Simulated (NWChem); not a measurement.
# C₃H₅N₂ cation; SMILES c1c[nH+]c[nH]1

All runs: NWChem. Geometry: optimised at PBE0/def2-SVP. Level: PBE/def2-SVP with SMD (1 M gas to 1 M solution), gas-phase geometry. Reactions with the solvent are ignored.

Among these, which solvent gives the highest value of “solvation free energy (kcal/mol)”?
(A) anisole
(B) N,N-dimethylformamide
(C) ethylene glycol
(D) water

A, anisole. Values: N,N-dimethylformamide -65.6; ethylene glycol -60.8; water -60.7; anisole -53.0
